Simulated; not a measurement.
Working through vertical energies of changing the electron count of C2H7NOSi, SMILES C=CO[SiH2]N

With the program's Python interface.

The cells in order, each with its output:

In [1]:
```python
from dataclasses import dataclass

import dft
from ase import Atoms
```

In [2]:
```python
@dataclass
class Options:
    basis_set: str = "def2-SVPD"
    xc: str = "CAM-B3LYP"
```

In [3]:
```python
opts = Options()
```

In [4]:
```python
def single_point(molecule, charge=0, unpaired=0):
    calc = molecule.calculation().basis(gaussian=opts.basis_set).functional(opts.xc)
    if charge:
        calc = calc.charge(charge)
    if unpaired:
        calc = calc.spin("collinear", total=unpaired)
    return calc.run().report["free_energy_ev"]
```

In [5]:
```python
atoms = Atoms(["C", "C", "O", "Si", "N", "H", "H", "H", "H", "H", "H", "H"], positions=[
    [-2.3591, -0.2578, 0.8387],
    [-1.215, -0.388, 0.2598],
    [-0.1098, 0.1591, 0.7922],
    [1.4911, -0.1119, 0.141],
    [1.4243, 0.5581, -1.4233],
    [-3.3001, -0.6253, 0.3831],
    [-2.4873, 0.363, 1.7453],
    [-1.0457, -0.9329, -0.6628],
    [1.7117, -1.5477, 0.0501],
    [2.4713, 0.5815, 0.9292],
    [1.0955, 1.5275, -1.2982],
    [2.4001, 0.6192, -1.721],
])
molecule = dft.Crystal.molecule_from_ase(atoms)
```

In [6]:
```python
# delta-SCF style differences, no relaxation
parent = single_point(molecule, 0, 0)
cation = single_point(molecule, 1, 1)
print(f"E(N)   = {parent:.5f} eV")
print(f"E(N-1) = {cation:.5f} eV  (1 unpaired)")
print(f"vertical ionisation energy {cation - parent:.3f} eV")
anion = single_point(molecule, -1, 1)
print(f"E(N+1) = {anion:.5f} eV  (1 unpaired)")
print(f"vertical electron affinity {parent - anion:.3f} eV" + ("" if anion < parent else " (unbound in this basis)"))
print(f"fundamental gap IP - EA = {cation + anion - 2 * parent:.3f} eV")
```
```text
E(N)   = -13594.50605 eV
E(N-1) = -13585.54804 eV  (1 unpaired)
vertical ionisation energy 8.958 eV
E(N+1) = -13593.06412 eV  (1 unpaired)
vertical electron affinity -1.442 eV (unbound in this basis)
fundamental gap IP - EA = 10.400 eV
```

At this unrelaxed geometry removing an electron costs 8.96 eV and an added one is unbound in this basis (by 1.44 eV).

Notes:
- These settings explore the input space; basis and method may be short of convergence.
- The geometry is a force-field or estimated start, not a minimum of this method, and the basis set is short of its limit. All parts are taken at fixed geometry, without zero-point energy. At an unrelaxed start these energies can be a whole eV from those at the minimum, and a small affinity can change sign.
- A negative electron affinity means that the anion is unbound here; its size hangs on the basis and tends to about zero as the basis grows, and so does its part in any gap built on it.

Cost: 4 timed runs behind this (inputs of 12 atoms) took 13 s to 1.7 min of wall time each, on one thread of Intel Xeon Platinum 8259CL (Skylake/Cascade Lake). The hosts were shared, so the times are rough. The program was a development build.
